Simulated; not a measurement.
# WS: magnetic order and moments

The task, for WS: find which magnetic order is lowest.

Computed with an electronic-structure code (DFT PBEsol, scalar-relativistic, plane waves, PAW for the base; runs at other levels say so in their headings and inputs, unless a step's input says otherwise).

3 further runs of the same task are left out: 1 that didn't finish, 2 set aside as unsound or not needed. Runs told in other sessions of the task aren't counted.

## 1. The structure to begin with

It takes space group P6_3/mmc (No. 194, hexagonal). The conventional cell has a = 3.119 Å, b = 3.119 Å, c = 6.685 Å, α = 90.00°, β = 90.00°, γ = 120.00°. W (site symmetry -3m) is surrounded by 6 S at 2.46 Å. Around S (site symmetry -6m2) lie 6 W at 2.46 Å.

As a file:

```cif
data_structure
_symmetry_space_group_name_H-M 'P6_3/mmc'
_symmetry_Int_Tables_number 194
_cell_length_a 3.1188
_cell_length_b 3.1188
_cell_length_c 6.6851
_cell_angle_alpha 90.000
_cell_angle_beta 90.000
_cell_angle_gamma 120.000
_cell_volume 56.31
loop_
_atom_site_label
_atom_site_type_symbol
_atom_site_symmetry_multiplicity
_atom_site_Wyckoff_symbol
_atom_site_fract_x
_atom_site_fract_y
_atom_site_fract_z
_atom_site_occupancy
W1 W 2 a 0.00000 0.00000 0.00000 1
S1 S 2 c 0.33333 0.66667 0.25000 1
```

It is the result of an earlier relaxation at this level (volume 14.08 Å³/atom; gap on the mesh: none (metal)).

The structure is invented: a known structure type filled with these elements, not a reported compound.

## 2. Magnetic start: large parallel starting moments

File input.yaml:

```yaml
crystal:
  lattice:
    - [3.1187827508, 0.0, 0.0]
    - [-1.5593913754, 2.7009450911, 0.0]
    - [0.0, 0.0, 6.685132267]
  atoms:
    - { symbol: W, position: [0.0, 0.0, 0.0], spin: 2.5 }
    - { symbol: W, position: [0.0, 0.0, 0.5], spin: 2.5 }
    - { symbol: S, position: [0.3333333333, 0.6666666667, 0.25] }
    - { symbol: S, position: [0.6666666667, 0.3333333333, 0.75] }
basis:
  ecutwfc: 420
kpoints:
  mp_grid: { grid: [18, 18, 8] }
hamiltonian:
  xc: pbesol
scf:
  occupations: { method: gaussian, width: 0.1 }
  lower_state_search: "off"
output:
  forces: true
  stress: true
  eigenvalues: true
  populations: true
magnetization:
  spin_polarized: true
```

On the command line:

```
> dft run input.yaml --threads 1 --pin off --max-ram 2560MiB --backend cpu --events-out ev --progress --plain --runs-dir out
```

The program printed, cut to the lines that bear on the results:

```text
Warning: RAYON_NUM_THREADS=1 ignored (pool sized by the plan → 1); use --threads N
[...]
Pseudopotentials: kind: paw
Pseudopotential: W, paw, valence charge 14, recommended cutoff 420 eV (normal), W.paw
Pseudopotential: S, paw, valence charge 6, recommended cutoff 420 eV (normal), S.paw
Functional definition: PBEsol
[...]
Crystal: 4 atoms, lattice volume = 56.313 Å³
Basis set: ecut = 420 eV, 1103 PW (Γ), exchange–correlation on 48×48×90 points (8 copies of the dense FFT grid, shifted against one another)
Bands: 27, of which v1, the nominal top of the filled ones, is band 20 counted from 1 (19 counted from 0)
Symmetry: 24 space group operations
Space group: P63/mmc (ITA 194), of the structure as read, at distance tolerance 3.8e-5 Å
Magnetic group: BNS 194.263 (UNI 1493), of the structure as read, at distance tolerance 3.8e-5 Å
k-points: 185 of 2592
[...]
Starting moments: Σ|m| = 5 μB on 2 of 4 sites
[...]
SCF iter   1: F=—  HF=-22282.122558 eV  |F-HF|=—  |Δ(HF+E_count)|=         —  Δρ=8.73e-2 (↑8.73e-2 ↓7.57e-2)  dr2=5.34e-1  dr2_m=3.28e0  M=1.214 μB ∫|m|=1.294 μB  β_m=0.30  ethr=1.34e-3  ⟨swp⟩=1.0  Hψ=58591  notcnv=0
[...]
spin=Collinear: Kerker preconditioning applied to the charge; magnetization (m = ρ↑ − ρ↓) channel mixes plain (no charge-response kernel on spin).
[...]
spin-set hold released at iteration 7 (site moments contracting): the magnetisation degrees of freedom join the quasi-Newton model from the next iteration; the mixer history was flushed
[...]
SCF iter  14: F=-22283.180862 eV  HF=-22283.180862 eV  |F-HF|=1.46e-11  |Δ(HF+E_count)|=  1.16e-10  Δρ=8.56e-8 (↑8.56e-8 ↓7.64e-8)  dr2=1.94e-11  dr2_m=2.19e-13  M=-0.000 μB ∫|m|=0.000 μB  ethr=1.00e-12  ⟨swp⟩=1.0  Hψ=25581  notcnv=0
WARN: the starting moments were not kept: the SCF closed with an absolute magnetisation of 7.2e-7 μB, where they sum to 5 μB in size (2 sites). That is at most 0.1 of that sum. Measured as dr2_m measures the in/out step, that magnetisation stands 4.4e-14 eV from none, at or under the [...]
SCF converged after 14 iterations
Magnetization: -0.0000 μB (20.0000 up, 20.0000 down)
Absolute magnetization: 0.0000 μB (∫|ρ↑−ρ↓|, with the PAW one-centre terms)
Spin contamination: 0.0000 ħ² per cell (⟨S²⟩ above its minimum at these occupations)
Per-site moments (μB) at R_I (Å): [(-1.1246054654065524e-7, 1.013395534709421), (-1.1246054651912111e-7, 1.013395534709421), (4.0572641200789256e-8, 1.013395534709421), (4.0572641292490333e-8, 1.013395534709421)]
Free energy (F): -22283.180862 eV
[...]
E sigma→0 (E₀):  -22283.175155 eV
Entropy (-TS):   -0.011413 eV (-2.853 meV/atom)
Fermi energy:    19.514024 eV
[...]
--- Forces (eV/Å), atoms counted from 1 ---
  atom   1  W      0.00000000    -0.00000000     0.00000000
  atom   2  W     -0.00000000    -0.00000000     0.00000000
  atom   3  S      0.00000000    -0.00000000     0.00000000
  atom   4  S      0.00000000     0.00000000     0.00000000
[...]
--- Stress (GPa, compression-positive) ---
        0.001469      -0.000000       0.000000
        0.000000       0.001469       0.000000
        0.000000       0.000000       0.046880
  P = ⅓ Tr σ = 0.0166 GPa (0.166 kbar)
--- Band table (eV; the first three rows and the last of 370) ---
[... band rows left out ...]
[...]
--- Löwdin populations: 4 sites ---
  site symbol       q [e]    m [muB]
     0      W     13.8592    -0.0000
     1      W     13.8592    -0.0000
     2      S      5.9117     0.0000
     3      S      5.9117     0.0000
  spilling = 0.011455 (of n_electrons = 40.000000)
```

It took 86 s on 1 thread of Intel Xeon at 2.50GHz (Skylake/Cascade Lake), shared host; peak memory 0.63 GiB.

This run gives -5570.7938 eV/atom at zero smearing, pressure 0.02 GPa and no gap on the mesh. The moments have vanished. The log warns that the starting moments were lost.

## 3. Start: antiferromagnetic in the cell, signs +-

input.yaml: that of step 2 with these lines changed.

```diff
@@ -6,4 +6,4 @@
   atoms:
-    - { symbol: W, position: [0.0, 0.0, 0.0], spin: 2.5 }
-    - { symbol: W, position: [0.0, 0.0, 0.5], spin: 2.5 }
+    - { symbol: W, position: [0.0, 0.0, 0.0], spin: 1.0 }
+    - { symbol: W, position: [0.0, 0.0, 0.5], spin: -1.0 }
     - { symbol: S, position: [0.3333333333, 0.6666666667, 0.25] }
```

On the command line:

```
> dft run input.yaml --threads 1 --pin off --max-ram 2560MiB --backend cpu --events-out ev --progress --plain --runs-dir out
```

The program printed, cut to the lines that bear on the results:

```text
Warning: RAYON_NUM_THREADS=1 ignored (pool sized by the plan → 1); use --threads N
[...]
[... 4 set-up lines as earlier in the session ...]
[...]
Crystal: 4 atoms, lattice volume = 56.313 Å³
Basis set: ecut = 420 eV, 1103 PW (Γ), exchange–correlation on 48×48×90 points (8 copies of the dense FFT grid, shifted against one another)
Bands: 26, of which v1, the nominal top of the filled ones, is band 20 counted from 1 (19 counted from 0)
Symmetry: 12 space group operations
Space group: P-3m1 (ITA 164), of the structure as read, at distance tolerance 3.8e-5 Å
Magnetic group: BNS 194.269 (UNI 1499), of the structure as read, at distance tolerance 3.8e-5 Å
k-points: 266 of 2592
[...]
Starting moments: Σ|m| = 2 μB on 2 of 4 sites
[...]
WARN: the starting moments were not kept: the SCF closed with an absolute magnetisation of 1.5e-6 μB, where they sum to 2 μB in size (2 sites). That is at most 0.1 of that sum. Measured as dr2_m measures the in/out step, that magnetisation stands 2.2e-13 eV from none, at or under the [...]
Per-site moments (μB) at R_I (Å): [(-2.801173867099573e-7, 1.013395534709421), (2.7767935636281833e-7, 1.013395534709421), (-3.699621668580392e-10, 1.013395534709421), (-3.699621304738216e-10, 1.013395534709421)]
Free energy (F): -22283.180862 eV
[...]
E sigma→0 (E₀):  -22283.175155 eV
Entropy (-TS):   -0.011413 eV (-2.853 meV/atom)
Fermi energy:    19.514025 eV
[...]
--- Forces (eV/Å), atoms counted from 1 ---
  atom   1  W      0.00000000    -0.00000000     0.00000000
  atom   2  W     -0.00000000    -0.00000000     0.00000000
  atom   3  S      0.00000000    -0.00000000     0.00000330
  atom   4  S      0.00000000     0.00000000    -0.00000330
[...]
--- Stress (GPa, compression-positive) ---
        0.001474      -0.000000       0.000000
        0.000000       0.001474      -0.000000
        0.000000       0.000000       0.046887
  P = ⅓ Tr σ = 0.0166 GPa (0.166 kbar)
--- Band table (eV; the first three rows and the last of 532) ---
[... band rows left out ...]
[...]
--- Löwdin populations: 4 sites ---
  site symbol       q [e]    m [muB]
     0      W     13.8591    -0.0000
     1      W     13.8592     0.0000
     2      S      5.9117    -0.0000
     3      S      5.9117    -0.0000
  spilling = 0.011455 (of n_electrons = 40.000000)
```

Wall time 1.9 min (1 thread of Intel Xeon at 2.50GHz (Skylake/Cascade Lake), shared host); peak memory 0.77 GiB.

This run gives -5570.7938 eV/atom at zero smearing, pressure 0.02 GPa and no gap on the mesh. The moments have vanished. The log warns that the starting moments were lost.

## 4. The magnetic starts in order of energy

All runs keep the base geometry. Signs run over the atoms with starting moments. Energies are extrapolated to zero smearing. Site moments are spin moments in atom-centred spheres that scale with the neighbour distance.

```
                                  start                    ends  energy above the lowest (meV/atom)  site moments (μB)  gap on the mesh (eV)  pressure (GPa)  CPU time
                                no spin  non-magnetic (imposed)                                0.00               none                 metal             0.0   2.8 min
        large parallel starting moments            non-magnetic                                0.00     none over 0.05                 metal             0.0      86 s
antiferromagnetic in the cell, signs +-            non-magnetic                                0.00     none over 0.05                 metal             0.0   1.9 min
```

[end of part 1 of 2]
